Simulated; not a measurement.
**HgI2: a single-point run**

The task is a single-point run on HgI2. The structure is shown as the input types it. The cell is built on a prototype (fluorite) and needn't be the phase found in nature.

Program: an electronic-structure code. Level of theory: density functional or hybrid calculation with the settings of its input, plane waves (as first typed). These are calculated values, not measurements.

## Step 1: The starting structure

Symmetry: Fm-3m, No. 225, cubic system. Conventional cell: a = 7.679 Å, b = 7.679 Å, c = 7.679 Å, α = 90.00°, β = 90.00°, γ = 90.00°. Around Hg (site symmetry m-3m) lie 8 I at 3.32 Å. Around I (site symmetry -43m) lie 4 Hg at 3.32 Å.

Structure file:

```cif
data_structure
_symmetry_space_group_name_H-M 'Fm-3m'
_symmetry_Int_Tables_number 225
_cell_length_a 7.6787
_cell_length_b 7.6787
_cell_length_c 7.6787
_cell_angle_alpha 90.000
_cell_angle_beta 90.000
_cell_angle_gamma 90.000
_cell_volume 452.76
loop_
_atom_site_label
_atom_site_type_symbol
_atom_site_symmetry_multiplicity
_atom_site_Wyckoff_symbol
_atom_site_fract_x
_atom_site_fract_y
_atom_site_fract_z
_atom_site_occupancy
Hg1 Hg 4 a 0.00000 0.00000 0.00000 1
I1 I 8 c 0.25000 0.75000 0.75000 1
```

## Step 2: The calculation

Input file input.yaml:

```yaml
crystal:
  lattice:
    - [0.0, 3.8393698278, 3.8393698278]
    - [3.8393698278, 0.0, 3.8393698278]
    - [3.8393698278, 3.8393698278, 0.0]
  atoms:
    - { symbol: Hg, position: [0.0, 0.0, 0.0] }
    - { symbol: I, position: [0.25, 0.25, 0.25] }
    - { symbol: I, position: [0.75, 0.75, 0.75] }
kpoints:
  mp_grid: { grid: [4, 4, 4] }
hamiltonian:
  xc: b3pw
scf:
  occupations: { method: fermi_dirac, width: 0.02 }
  n_extra_bands: 4
output:
  forces: true
  stress: true
  eigenvalues: true
```

Started as:

```bash
> dft run input.yaml --threads 4 --pin off --max-ram 3686MiB --backend cpu --events-out ev --progress --plain --runs-dir out
```

Q: Will this input give a usable result? If not, why, and what should change?

Nothing was computed: the input was turned down at the start. Its message: «line 13 column 7: hamiltonian.xc: unknown variant `b3pw`, expected one of `lda`, `lda-pw`, `pw92`, `pbe`, `pbesol`, `rpbe`, `revpbe`, `blyp`, ...»

The suspect setting: hamiltonian.xc is b3pw. The functional or method isn't one that the program knows by that name.

What to do: set hamiltonian.xc to pbe. Any name on the list would pass the check; a listed functional of a like name need not be the same functional.

The run behind this (3 atoms in its input) lasted 0.04 s of wall time on 4 threads (processor not recorded). The program was a development build.
